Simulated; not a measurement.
# LaP: the cost of one run

Computed with an electronic-structure code (reference: DFT r2SCAN, plane waves, PAW, scalar-relativistic, no spin polarisation, unless a step's input says otherwise).

## (1) The system as given

The structure is cubic, space group Fm-3m (No. 225). Conventional cell: a = 5.916 Å, b = 5.916 Å, c = 5.916 Å, α = 90.00°, β = 90.00°, γ = 90.00°. P (site symmetry m-3m) has 6 La at 2.96 Å as nearest neighbours. La (site symmetry m-3m) has 6 P at 2.96 Å as nearest neighbours.

Coordinates:

```
CELL_PARAMETERS angstrom
0.00000 2.95782 2.95782
2.95782 0.00000 2.95782
2.95782 2.95782 0.00000
ATOMIC_POSITIONS crystal
P 0.50000 0.50000 0.50000
La 0.00000 0.00000 0.00000
```

## (2) The reference run

Contents of input.yaml:

```yaml
crystal:
  lattice:
    - [0.0, 2.957818, 2.957818]
    - [2.957818, 0.0, 2.957818]
    - [2.957818, 2.957818, 0.0]
  atoms:
    - { symbol: P, position: [0.5, 0.5, 0.5] }
    - { symbol: La, position: [0.0, 0.0, 0.0] }
  symmetry: { tolerance: 0.0003 }
kpoints:
  mp_grid: { grid: [5, 5, 5], shift: [0, 0, 0] }
magnetization:
  spin_polarized: false
scf:
  occupations: { method: fermi_dirac, width: 0.1105 }
hamiltonian:
  pseudopotentials: { kind: paw }
  xc: r2scan
basis:
  ecutwfc: 500
output:
  forces: true
  stress: true
  eigenvalues: true
relax:
  max_steps: 40
  cell: {}
```

Started as:

```sh
$ dft run input.yaml --threads 1 --pin off --max-ram 2560MiB --backend cpu --events-out ev --progress --plain --runs-dir out
```

What time and memory should one allow on 1 thread of Arm Neoverse V2, shared host?

About 11 s, with a peak of 0.45 GiB.
